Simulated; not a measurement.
**Ca2Re: one candidate of a structure search**

The task: take a trial cell of Ca2Re to zero force and stress.

Program: an electronic-structure code. Level of theory: DFT PBE, scalar-relativistic, plane waves, PAW. These are calculated values, not measurements.

### Step 1. The system as given

The structure is cubic, space group Fm-3m (No. 225). Conventional cell: a = 6.571 Å, b = 6.571 Å, c = 6.571 Å, α = 90.00°, β = 90.00°, γ = 90.00°. Ca (site symmetry -43m) is surrounded by 4 Re at 2.85 Å. Re (site symmetry m-3m) has 8 Ca at 2.85 Å as nearest neighbours.

As a file:

```cif
data_structure
_symmetry_space_group_name_H-M 'Fm-3m'
_symmetry_Int_Tables_number 225
_cell_length_a 6.5706
_cell_length_b 6.5706
_cell_length_c 6.5706
_cell_angle_alpha 90.000
_cell_angle_beta 90.000
_cell_angle_gamma 90.000
_cell_volume 283.68
loop_
_atom_site_label
_atom_site_type_symbol
_atom_site_symmetry_multiplicity
_atom_site_Wyckoff_symbol
_atom_site_fract_x
_atom_site_fract_y
_atom_site_fract_z
_atom_site_occupancy
Ca1 Ca 8 c 0.25000 0.75000 0.75000 1
Re1 Re 4 a 0.00000 0.00000 0.00000 1
```

Recipe of the guess: species swapped into a database cell of Al2Pt (Fm-3m, No. 225), with Ca on the Al sites and Re on the Pt sites. The dimensions are guesses.

### Step 2. The guess as it stands, on a coarse mesh

Input file input.yaml:

```yaml
crystal:
  lattice:
    - [0.0, 3.28531722, 3.28531722]
    - [3.28531722, 0.0, 3.28531722]
    - [3.28531722, 3.28531722, 0.0]
  atoms:
    - { symbol: Ca, position: [0.25, 0.25, 0.25] }
    - { symbol: Ca, position: [0.75, 0.75, 0.75] }
    - { symbol: Re, position: [0.0, 0.0, 0.0] }
basis:
  ecutwfc: 420
kpoints:
  mp_grid: { grid: [4, 4, 4] }
hamiltonian:
  xc: pbe
scf:
  occupations: { method: gaussian, width: 0.1 }
  lower_state_search: "off"
output:
  forces: true
  stress: true
  eigenvalues: true
```

The run is started by

```bash
$ dft run input.yaml --threads 1 --pin off --max-ram 2048MiB --backend cpu --events-out ev --progress --plain --runs-dir out
```

Log, cut to the lines that bear on the results:

```text
[...]
SCF converged after 7 iterations
Free energy (F): -14497.385443 eV
[...]
E sigma→0 (E₀):  -14497.351715 eV
Entropy (-TS):   -0.067455 eV (-22.485 meV/atom)
Fermi energy:    10.159439 eV
[...]
--- Forces (eV/Å), atoms counted from 1 ---
  atom   1  Ca    -0.00000000    -0.00000000    -0.00000000
  atom   2  Ca     0.00000000     0.00000000     0.00000000
  atom   3  Re    -0.00000000     0.00000000     0.00000000
[...]
--- Stress (GPa, compression-positive) ---
       12.385774       0.000000      -0.000000
        0.000000      12.385774       0.000000
       -0.000000       0.000000      12.385774
  P = ⅓ Tr σ = 12.3858 GPa (123.858 kbar)
--- Band table (eV; the first three rows and the last of 8) ---
  k-point 0: bands = ["-67.7561", "-29.7782", "-29.7782", "-29.7782", "-29.2148", "-29.0794", "-10.4713", "-10.4713", "-10.4713", "-10.1106", "-10.1106", "-10.1106", "5.6782", "9.2968", "9.2968", "10.2060", "10.2060", "10.2060", "11.7659", "11.7659", "11.7659", "15.2043"]
[...]
```

It took 0.45 s on 1 thread of AMD EPYC 9R45 (Zen 5), shared host; peak memory 0.34 GiB.

Read-out: pressure 12.4 GPa, largest force 0.00 eV/Å, gap on this mesh none (metal). A guess like this is first relaxed loosely on the coarse mesh.

### Step 3. Coarse relaxation

input.yaml: that of step 2 with these lines changed.

```diff
@@ -22 +22,6 @@
   eigenvalues: true
+relax:
+  adjacent_minimum: "off"
+  f_tol: 0.04
+  max_steps: 70
+  cell: { stress_tol: 0.4 }
```

The run is started by

```bash
$ dft run input.yaml --threads 1 --pin off --max-ram 2048MiB --backend cpu --events-out ev --progress --plain --runs-dir out
```

Log:

```text
Warning: RAYON_NUM_THREADS=1 ignored (pool sized by the plan → 1); use --threads N
Engine: dft, x86_64-unknown-linux-gnu
Pseudopotentials: kind: paw
Pseudopotential: Ca, paw, valence charge 10, recommended cutoff 420 eV (normal), Ca.paw
Pseudopotential: Re, paw, valence charge 15, recommended cutoff 420 eV (normal), Re.paw
Functional definition: PBE
  parameter kappa = 0.804
  parameter beta = 0.06672455060314922
  exchange = pbe_x(kappa = kappa, mu = beta*pi^2/3)
  correlation = pbe_c(beta = beta)
Crystal: 3 atoms, lattice volume = 70.919 Å³
Basis set: ecut = 420 eV, 1411 PW (Γ), exchange–correlation on 64×64×64 points (8 copies of the dense FFT grid, shifted against one another)
Bands: 22, of which v1, the nominal top of the filled ones, is band 18 counted from 1 (17 counted from 0)
Symmetry: 48 space group operations
Space group: Fm-3m (ITA 225), of the structure as read, at distance tolerance 4.1e-5 Å
k-points: 8 of 64
Non-local potential: Ca, projectors of the file, l = 0: 3, l = 1: 2, l = 2: 2
Non-local potential: Re, projectors of the file, l = 0: 3, l = 1: 2, l = 2: 2, l = 3: 1
PAW form: soft (Blöchl's): semilocal exchange-correlation on the pseudo side does not see the compensation charge
PAW one-centre angular grid: Ca, 110 points (default); XC on 64 Gauss nodes
PAW one-centre angular grid: Re, 590 points (default); XC on 64 Gauss nodes
Initial density: superposition of atomic densities (neutral atoms: chi_scale 0, normalization atom), corrected by the library's trained network
Initial wavefunctions: pseudopotential atomic-orbital guess
Functional: x = pbe(κ = 0.804, μ = 0.2195149727645171), c = pbe(β = 0.06672455060314922)
SCF iter   1: F=—  HF=-14497.383730 eV  |F-HF|=—  |Δ(HF+E_count)|=         —  Δρ=5.68e-3  dr2=8.04e-3  ethr=1.77e-3  ⟨swp⟩=5.2  Hψ=776  notcnv=0
preconditioner: auto → Kerker (q_TF=auto, 2.425 Å⁻¹)  [metal: Δε(μ)=0.021 eV  Ē_g=13.200 eV  σ=0.100 eV  W_gap=0.12  n_scr=14 (ndim 8)  ℏωp=21.1 eV  f_vac=0.000  D(μ)=13.64/eV (n_scr^D=258)]
SCF iter   2: F=—  HF=-14497.384720 eV  |F-HF|=—  |Δ(HF+E_count)|=   9.90e-4  Δρ=2.32e-3  dr2=1.97e-3  ethr=2.30e-5  ⟨swp⟩=1.8  Hψ=249  notcnv=0
SCF iter   3: F=—  HF=-14497.385325 eV  |F-HF|=—  |Δ(HF+E_count)|=   6.05e-4  Δρ=8.67e-4  dr2=3.56e-4  ethr=5.63e-6  ⟨swp⟩=2.0  Hψ=220  notcnv=0
SCF iter   4: F=—  HF=-14497.385423 eV  |F-HF|=—  |Δ(HF+E_count)|=   9.75e-5  Δρ=3.05e-4  dr2=5.10e-5  ethr=1.02e-6  ⟨swp⟩=2.0  Hψ=212  notcnv=0
SCF iter   5: F=—  HF=-14497.385442 eV  |F-HF|=—  |Δ(HF+E_count)|=   1.89e-5  Δρ=6.72e-5  dr2=2.10e-6  ethr=1.46e-7  ⟨swp⟩=2.0  Hψ=215  notcnv=0
SCF iter   6: F=—  HF=-14497.385443 eV  |F-HF|=—  |Δ(HF+E_count)|=   9.29e-7  Δρ=1.76e-5  dr2=3.04e-7  ethr=6.00e-9  ⟨swp⟩=2.2  Hψ=253  notcnv=0
SCF iter   7: F=-14497.385443 eV  HF=-14497.385443 eV  |F-HF|=1.06e-9  |Δ(HF+E_count)|=   3.55e-9  Δρ=5.39e-6  dr2=2.95e-8  ethr=2.86e-10  ⟨swp⟩=4.5  Hψ=574  notcnv=0
SCF 1 converged in 7 iterations: F = -14497.385443 eV  dr2 = 2.95e-8
relax step   1: F+E_penalty+E_count = -14497.38544266 eV  Δ(F+E_penalty+E_count) = +0.000e0 eV  max|allowed force component| = 4.626e-18 eV/Å  Δτ_max = 0.0000 Å  P = +12.386 GPa  Ω = 70.919 Å³  (7 SCF iters, dr2 threshold 1.00e-7 eV, accepted)
Crystal: 3 atoms, lattice volume = 81.805 Å³
Basis set: ecut = 420 eV, 1639 PW (Γ), exchange–correlation on 64×64×64 points (8 copies of the dense FFT grid, shifted against one another)
Initial density: handed on by an earlier stage of this run
Initial wavefunctions: those handed on with the density
iter 1 solved again at ethr=9.93e-5 eV; its pass at ethr=3.10e-3 eV (dr2=3.48e-2 eV) is discarded
SCF iter   1: F=—  HF=-14497.905018 eV  |F-HF|=—  |Δ(HF+E_count)|=         —  Δρ=5.86e-3  dr2=3.70e-2  ethr=9.93e-5  ⟨swp⟩=1.0  Hψ=952  notcnv=0
preconditioner: auto → Kerker (q_TF=auto, 2.368 Å⁻¹)  [metal: Δε(μ)=0.020 eV  Ē_g=2.841 eV  σ=0.100 eV  W_gap=0.11  n_scr=14 (ndim 8)  ℏωp=13.6 eV  f_vac=0.009  D(μ)=10.83/eV (n_scr^D=168)]
SCF iter   2: F=—  HF=-14497.901307 eV  |F-HF|=—  |Δ(HF+E_count)|=   3.71e-3  Δρ=3.30e-3  dr2=2.02e-2  ethr=9.93e-5  ⟨swp⟩=2.0  Hψ=213  notcnv=0
SCF iter   3: F=—  HF=-14497.900015 eV  |F-HF|=—  |Δ(HF+E_count)|=   1.29e-3  Δρ=2.18e-3  dr2=8.04e-3  ethr=5.78e-5  ⟨swp⟩=1.1  Hψ=177  notcnv=0
SCF iter   4: F=—  HF=-14497.899011 eV  |F-HF|=—  |Δ(HF+E_count)|=   1.00e-3  Δρ=7.80e-4  dr2=1.08e-3  ethr=2.30e-5  ⟨swp⟩=1.5  Hψ=180  notcnv=0
SCF iter   5: F=—  HF=-14497.899003 eV  |F-HF|=—  |Δ(HF+E_count)|=   8.70e-6  Δρ=1.68e-4  dr2=2.44e-5  ethr=3.09e-6  ⟨swp⟩=2.2  Hψ=219  notcnv=0
SCF iter   6: F=—  HF=-14497.899023 eV  |F-HF|=—  |Δ(HF+E_count)|=   2.01e-5  Δρ=3.72e-5  dr2=1.15e-6  ethr=6.96e-8  ⟨swp⟩=2.0  Hψ=206  notcnv=0
SCF iter   7: F=-14497.899024 eV  HF=-14497.899024 eV  |F-HF|=3.54e-8  |Δ(HF+E_count)|=   1.63e-6  Δρ=6.73e-6  dr2=2.95e-8  ethr=8.57e-10  ⟨swp⟩=5.5  Hψ=755  notcnv=0
SCF 2 converged in 7 iterations: F = -14497.899024 eV  dr2 = 2.95e-8
relax step   2: F+E_penalty+E_count = -14497.89902445 eV  Δ(F+E_penalty+E_count) = -5.136e-1 eV  max|allowed force component| = 3.161e-17 eV/Å  Δτ_max = 0.0000 Å  P = +3.576 GPa  Ω = 81.805 Å³  energy of the carried Pulay correction = -1.877e-3 eV  (7 SCF iters, dr2 threshold 3.00e-7 eV, accepted)
Crystal: 3 atoms, lattice volume = 87.228 Å³
Basis set: ecut = 420 eV, 1687 PW (Γ), exchange–correlation on 64×64×64 points (8 copies of the dense FFT grid, shifted against one another)
iter 1 solved again at ethr=2.72e-5 eV; its pass at ethr=3.10e-3 eV (dr2=9.54e-3 eV) is discarded
SCF iter   1: F=—  HF=-14497.969750 eV  |F-HF|=—  |Δ(HF+E_count)|=         —  Δρ=2.52e-3  dr2=9.93e-3  ethr=2.72e-5  ⟨swp⟩=1.0  Hψ=940  notcnv=0
preconditioner: auto → Kerker (q_TF=auto, 2.343 Å⁻¹)  [metal: Δε(μ)=0.016 eV  Ē_g=2.711 eV  σ=0.100 eV  W_gap=0.09  n_scr=14 (ndim 8)  ℏωp=13.2 eV  f_vac=0.002  D(μ)=9.22/eV (n_scr^D=136)]
SCF iter   2: F=—  HF=-14497.968444 eV  |F-HF|=—  |Δ(HF+E_count)|=   1.31e-3  Δρ=1.44e-3  dr2=4.88e-3  ethr=2.72e-5  ⟨swp⟩=2.0  Hψ=213  notcnv=0
SCF iter   3: F=—  HF=-14497.967994 eV  |F-HF|=—  |Δ(HF+E_count)|=   4.50e-4  Δρ=9.20e-4  dr2=1.79e-3  ethr=1.40e-5  ⟨swp⟩=1.4  Hψ=179  notcnv=0
SCF iter   4: F=—  HF=-14497.967612 eV  |F-HF|=—  |Δ(HF+E_count)|=   3.82e-4  Δρ=2.91e-4  dr2=1.63e-4  ethr=5.12e-6  ⟨swp⟩=1.9  Hψ=183  notcnv=0
SCF iter   5: F=—  HF=-14497.967605 eV  |F-HF|=—  |Δ(HF+E_count)|=   6.24e-6  Δρ=8.95e-5  dr2=1.03e-5  ethr=4.65e-7  ⟨swp⟩=2.5  Hψ=275  notcnv=0
SCF iter   6: F=—  HF=-14497.967612 eV  |F-HF|=—  |Δ(HF+E_count)|=   6.60e-6  Δρ=2.43e-5  dr2=5.87e-7  ethr=2.94e-8  ⟨swp⟩=2.8  Hψ=269  notcnv=0
SCF iter   7: F=-14497.967612 eV  HF=-14497.967612 eV  |F-HF|=7.77e-10  |Δ(HF+E_count)|=   4.08e-7  Δρ=5.96e-6  dr2=4.58e-8  ethr=8.57e-10  ⟨swp⟩=5.1  Hψ=676  notcnv=0
SCF 3 converged in 7 iterations: F = -14497.967612 eV  dr2 = 4.58e-8
relax step   3: F+E_penalty+E_count = -14497.96761235 eV  Δ(F+E_penalty+E_count) = -6.859e-2 eV  max|allowed force component| = 2.756e-17 eV/Å  Δτ_max = 0.0000 Å  P = +0.652 GPa  Ω = 87.228 Å³  energy of the carried Pulay correction = -2.716e-3 eV  (7 SCF iters, dr2 threshold 3.00e-7 eV, accepted)
Crystal: 3 atoms, lattice volume = 88.536 Å³
Basis set: ecut = 420 eV, 1759 PW (Γ), exchange–correlation on 64×64×64 points (8 copies of the dense FFT grid, shifted against one another)
iter 1 solved again at ethr=1.60e-6 eV; its pass at ethr=3.10e-3 eV (dr2=5.61e-4 eV) is discarded
SCF iter   1: F=—  HF=-14497.970402 eV  |F-HF|=—  |Δ(HF+E_count)|=         —  Δρ=6.09e-4  dr2=6.08e-4  ethr=1.60e-6  ⟨swp⟩=1.0  Hψ=932  notcnv=0
preconditioner: auto → Kerker (q_TF=auto, 2.337 Å⁻¹)  [metal: Δε(μ)=0.016 eV  Ē_g=2.673 eV  σ=0.100 eV  W_gap=0.09  n_scr=14 (ndim 8)  ℏωp=13.1 eV  f_vac=0.000  D(μ)=8.75/eV (n_scr^D=112)]
SCF iter   2: F=—  HF=-14497.970320 eV  |F-HF|=—  |Δ(HF+E_count)|=   8.29e-5  Δρ=3.44e-4  dr2=2.77e-4  ethr=1.60e-6  ⟨swp⟩=2.0  Hψ=217  notcnv=0
SCF iter   3: F=—  HF=-14497.970288 eV  |F-HF|=—  |Δ(HF+E_count)|=   3.20e-5  Δρ=2.14e-4  dr2=1.00e-4  ethr=7.91e-7  ⟨swp⟩=1.5  Hψ=180  notcnv=0
SCF iter   4: F=—  HF=-14497.970264 eV  |F-HF|=—  |Δ(HF+E_count)|=   2.32e-5  Δρ=7.15e-5  dr2=1.00e-5  ethr=2.86e-7  ⟨swp⟩=1.9  Hψ=185  notcnv=0
SCF iter   5: F=—  HF=-14497.970264 eV  |F-HF|=—  |Δ(HF+E_count)|=   3.11e-7  Δρ=2.17e-5  dr2=5.80e-7  ethr=2.86e-8  ⟨swp⟩=2.5  Hψ=275  notcnv=0
SCF iter   6: F=-14497.970264 eV  HF=-14497.970264 eV  |F-HF|=1.78e-8  |Δ(HF+E_count)|=   3.63e-7  Δρ=5.79e-6  dr2=3.27e-8  ethr=8.57e-10  ⟨swp⟩=4.9  Hψ=649  notcnv=0
SCF 4 converged in 6 iterations: F = -14497.970264 eV  dr2 = 3.27e-8
relax step   4: F+E_penalty+E_count = -14497.97026437 eV  Δ(F+E_penalty+E_count) = -2.652e-3 eV  max|allowed force component| = 2.872e-17 eV/Å  Δτ_max = 0.0000 Å  P = +0.052 GPa  Ω = 88.536 Å³  energy of the carried Pulay correction = -2.910e-3 eV  (6 SCF iters, dr2 threshold 3.00e-7 eV, accepted)
Basis set: ecut = 420 eV, 1759 PW (Γ), exchange–correlation on 72×72×72 points (8 copies of the dense FFT grid, shifted against one another)
Initial wavefunctions: pseudopotential atomic-orbital guess (no wavefunctions were taken with the density)
iter 1 solved again at ethr=6.97e-7 eV; its pass at ethr=3.10e-3 eV (dr2=2.44e-4 eV) is discarded
SCF iter   1: F=—  HF=-14497.974657 eV  |F-HF|=—  |Δ(HF+E_count)|=         —  Δρ=2.83e-4  dr2=6.86e-6  ethr=6.97e-7  ⟨swp⟩=3.0  Hψ=1219  notcnv=0
preconditioner: auto → Kerker (q_TF=auto, 2.337 Å⁻¹)  [metal: Δε(μ)=0.016 eV  Ē_g=2.669 eV  σ=0.100 eV  W_gap=0.09  n_scr=14 (ndim 8)  ℏωp=13.1 eV  f_vac=0.000  D(μ)=8.67/eV (n_scr^D=112)]
SCF iter   2: F=—  HF=-14497.974684 eV  |F-HF|=—  |Δ(HF+E_count)|=   2.67e-5  Δρ=1.48e-4  dr2=1.86e-6  ethr=1.96e-8  ⟨swp⟩=2.1  Hψ=236  notcnv=0
SCF iter   3: F=—  HF=-14497.974695 eV  |F-HF|=—  |Δ(HF+E_count)|=   1.08e-5  Δρ=7.53e-6  dr2=6.09e-8  ethr=5.33e-9  ⟨swp⟩=2.0  Hψ=321  notcnv=0
SCF iter   4: F=—  HF=-14497.974695 eV  |F-HF|=—  |Δ(HF+E_count)|=  9.31e-10  Δρ=3.24e-6  dr2=1.15e-8  ethr=1.74e-10  ⟨swp⟩=2.0  Hψ=222  notcnv=0
SCF iter   5: F=-14497.974695 eV  HF=-14497.974695 eV  |F-HF|=3.67e-10  |Δ(HF+E_count)|=   2.13e-9  Δρ=1.29e-6  dr2=1.86e-9  ethr=5.49e-12  ⟨swp⟩=3.4  Hψ=695  notcnv=0
SCF 5 converged in 5 iterations: F = -14497.974695 eV  dr2 = 1.86e-9
relax step   5: F+E_penalty+E_count = -14497.97469477 eV  Δ(F+E_penalty+E_count) = -4.430e-3 eV  max|allowed force component| = 2.602e-17 eV/Å  Δτ_max = 0.0000 Å  P = +0.117 GPa  Ω = 88.536 Å³  stress off target by 1.17e-1 GPa  SCF on the basis re-selected at this cell (its energy is not comparable with the rows above)  (5 SCF iters)
basis re-selected at this cell: Δ(F+E_penalty+E_count) = -4.430e-3 eV, ΔP = +0.066 GPa vs the last step (what re-selecting the basis moved, of the pressure what is left beyond the Pulay correction that the steps carried, after the strain that the cell walked since its last selection, with what the two solves' SCF thresholds leave and, on support functions, any second-order correction that the steps lacked; it is no measure of the basis error at this ecutwfc). The dense FFT grid was sized anew with the basis: this SCF ran on 36×36×36 points, the steps before it on 32×32×32, so part of this shift can come from that change (see relax.cell in the input reference). This SCF's stress stands 1.17e-1 GPa from its target on what of the cell is left free (relax.cell.stress_tol is 4.00e-1 GPa) and its largest allowed force component is 2.60e-17 eV/Å (relax.f_tol is 4.00e-2 eV/Å): within both
SCF converged after 5 iterations
Free energy (F): -14497.974695 eV
Harris-Foulkes:  -14497.974695 eV  (|F-HF|=3.67e-10)
Internal energy: -14497.931357 eV  (E = F + TS)
E sigma→0 (E₀):  -14497.953026 eV
Entropy (-TS):   -0.043338 eV (-14.446 meV/atom)
Fermi energy:    7.723037 eV
--- Per-component energies (eV) ---
  E_band       = -550.145232
  E_kinetic    = 1095.125910
  E_local      = -3149.248486  (includes V_loc(G=0)·N_el)
  E_nonlocal   = 184.775954
  E_hartree    = 1117.226727
  E_xc         = -673.686125
  E_vxc        = -640.428588  (∫ρ·V_xc dr)
  E_paw        = -10377.740285  (= ΣΔE_a)
  E_vpaw       = -274.822068  (= ΣTr[D̂ρ^β])
  E_aug_tail   = -0.000093  (compensation charges beyond the density's cutoff)
  E_ewald      = -2694.384959
  E_smearing   = -0.043338  (= −TS)
  E_closure    = 0.000000  (closes the sum)
  Σ components = -14497.974695   (vs F -14497.974695, Δ=0.00e0)
--- Forces (eV/Å), atoms counted from 1 ---
  atom   1  Ca    -0.00000000    -0.00000000    -0.00000000
  atom   2  Ca     0.00000000     0.00000000     0.00000000
  atom   3  Re     0.00000000    -0.00000000     0.00000000
  max |Σ_I F_I| component: 3.42e-30 eV/Å
--- Stress (GPa, compression-positive) ---
        0.117399      -0.000000       0.000000
       -0.000000       0.117399      -0.000000
        0.000000      -0.000000       0.117399
  P = ⅓ Tr σ = 0.1174 GPa (1.174 kbar)
--- Band table (eV; the first three rows and the last of 8) ---
  k-point 0: bands = ["-70.5263", "-32.4789", "-32.4789", "-32.4789", "-32.3251", "-32.2714", "-13.4502", "-13.4502", "-13.4502", "-13.2759", "-13.2759", "-13.2759", "3.3890", "7.1870", "7.1870", "7.5841", "7.5841", "7.5841", "9.2216", "9.2216", "9.2216", "11.9037"]
  k-point 1: bands = ["-70.5263", "-32.5039", "-32.4790", "-32.4790", "-32.2982", "-32.2728", "-13.4255", "-13.4253", "-13.4253", "-13.3117", "-13.3022", "-13.3022", "4.0157", "7.2809", "7.2809", "7.4339", "7.5920", "7.5920", "8.2441", "9.5559", "9.5559", "11.8435"]
  k-point 2: bands = ["-70.5263", "-32.5218", "-32.4791", "-32.4791", "-32.2981", "-32.2543", "-13.3796", "-13.3685", "-13.3681", "-13.3681", "-13.3607", "-13.3607", "5.0526", "6.9218", "7.3371", "7.3371", "7.4094", "7.6710", "7.6710", "9.9233", "9.9233", "11.5630"]
  k-point 7: bands = ["-70.5263", "-32.5092", "-32.5092", "-32.4794", "-32.2671", "-32.2671", "-13.4947", "-13.4811", "-13.3651", "-13.3651", "-13.2530", "-13.2484", "5.8266", "6.7829", "6.8660", "6.8660", "7.7297", "7.8142", "8.7805", "8.7805", "10.0557", "11.1986"]
--- Relaxed structure (4 steps of the walk, 4 accepted, 1 SCFs on fresh bases) ---
  F+E_penalty+E_count = -14497.97469477 eV   max|allowed force component| = 2.602e-17 eV/Å   (the final SCF, on the basis selected at the relaxed cell)
  cell:  # Å, volume = 88.5361 Å³
    - [1.0572896968258351e-33, 3.5375025563327798, 3.5375025563327798]
    - [3.5375025563327798, 8.279979553455335e-34, 3.5375025563327798]
    - [3.5375025563327798, 3.5375025563327798, 2.5476860164477963e-35]
  atoms:
    - { symbol: Ca, position: [0.25, 0.25, 0.25] }
    - { symbol: Ca, position: [0.75, 0.75, 0.75] }
    - { symbol: Re, position: [2.4898848078415258e-33, -3.704033943025386e-33, -6.010189609326587e-34] }
```

Wall time 2.4 s (1 thread of AMD EPYC 9R45 (Zen 5), shared host); peak memory 0.37 GiB.

The steps of the relaxation:

```csv
step,energy from step 1 (eV/cell),largest force component (eV/Å),pressure (GPa),volume (Å³)
1,0.0000,0.0000,12.39,70.92
2,-0.5136,0.0000,3.58,81.80
3,-0.5822,0.0000,0.65,87.23
4,-0.5848,0.0000,0.05,88.54
5,-0.5893,0.0000,0.12,88.54
```

Step 1 is the start. Step 5 repeats the geometry before it on a plane-wave basis chosen anew for that cell, so its energy need not be comparable with the rows above.

Lengths and angles in the start's conventional setting:

|  | before | after | change |
| --- | --- | --- | --- |
| a (Å) | 6.571 | 7.075 | +7.7 % |
| b (Å) | 6.571 | 7.075 | +7.7 % |
| c (Å) | 6.571 | 7.075 | +7.7 % |
| volume (Å³/atom) | 23.64 | 29.51 | +24.8 % |
| shortest distance (Å) | 2.845 | 3.064 | +7.7 % |
| space group (0.01 Å) | Fm-3m | Fm-3m | same |

The run keeps the 48 symmetry operations of the start, so it could not have lowered the symmetry.

### Step 4. Spin check on a coarse mesh

Input file input.yaml:

```yaml
crystal:
  lattice:
    - [0.0, 3.5375025563, 3.5375025563]
    - [3.5375025563, 0.0, 3.5375025563]
    - [3.5375025563, 3.5375025563, 0.0]
  atoms:
    - { symbol: Ca, position: [0.25, 0.25, 0.25] }
    - { symbol: Ca, position: [0.75, 0.75, 0.75] }
    - { symbol: Re, position: [0.0, 0.0, 0.0], spin: 1.0 }
basis:
  ecutwfc: 420
kpoints:
  mp_grid: { grid: [4, 4, 4] }
hamiltonian:
  xc: pbe
scf:
  occupations: { method: gaussian, width: 0.1 }
  lower_state_search: "off"
output:
  forces: true
  stress: true
  eigenvalues: true
  populations: true
magnetization:
  spin_polarized: true
```

The run is started by

```bash
$ dft run input.yaml --threads 1 --pin off --max-ram 2048MiB --backend cpu --events-out ev --progress --plain --runs-dir out
```

Log, cut to the lines that bear on the results:

```text
[...]
SCF converged after 20 iterations
Magnetization: 1.8560 μB (18.4280 up, 16.5720 down)
Absolute magnetization: 2.1362 μB (∫|ρ↑−ρ↓|, with the PAW one-centre terms)
Spin contamination: 0.0800 ħ² per cell (⟨S²⟩ above its minimum at these occupations)
Per-site moments (μB) at R_I (Å): [(0.006051756346855683, 1.263721420379629), (0.006051756346855939, 1.263721420379629), (1.6295208408340527, 1.263721420379629)]
Free energy (F): -14498.093367 eV
[...]
E sigma→0 (E₀):  -14498.077077 eV
Entropy (-TS):   -0.032579 eV (-10.860 meV/atom)
Fermi energy:    7.952842 eV
[...]
--- Forces (eV/Å), atoms counted from 1 ---
  atom   1  Ca    -0.00000000    -0.00000000    -0.00000000
  atom   2  Ca    -0.00000000    -0.00000000    -0.00000000
  atom   3  Re    -0.00000000     0.00000000     0.00000000
[...]
--- Stress (GPa, compression-positive) ---
        0.983899       0.000000       0.000000
        0.000000       0.983899       0.000000
        0.000000       0.000000       0.983899
  P = ⅓ Tr σ = 0.9839 GPa (9.839 kbar)
--- Band table (eV; the first three rows and the last of 16) ---
  k-point 0 ↑: bands = ["-71.0108", "-33.0714", "-33.0714", "-33.0714", "-32.3960", "-32.3428", "-13.5149", "-13.5149", "-13.5149", "-13.3420", "-13.3420", "-13.3420", "3.2105", "6.7931", "6.7931", "6.9948", "6.9948", "6.9948", "9.1106", "9.1106", "9.1106", "11.7268"]
[...]
--- Löwdin populations: 3 sites ---
  site symbol       q [e]    m [muB]
     0     Ca      8.8736    -0.0469
     1     Ca      8.8736    -0.0469
     2     Re     16.3186     2.0208
  spilling = 0.026692 (of n_electrons = 35.000000)
```

It took 1.6 s on 1 thread of AMD EPYC 9R45 (Zen 5), shared host; peak memory 0.37 GiB.

By site:

| atom | moment in the atom's sphere (μB) | Löwdin electrons |
| --- | --- | --- |
| Ca1 | 0.01 | 8.87 |
| Ca2 | 0.01 | 8.87 |
| Re3 | 1.63 | 16.32 |

The Löwdin counts miss 0.93 of the 35 electrons, which the atomic orbitals do not span, so they are no charges.

The same cell is solved with trial moments on Re. The largest site moment that stays is 1.63 μB and the cell's total 1.86 μB. The workflow keeps spin only above 0.25 μB on a site, so spin is kept from here on.

[end of part 1 of 2]
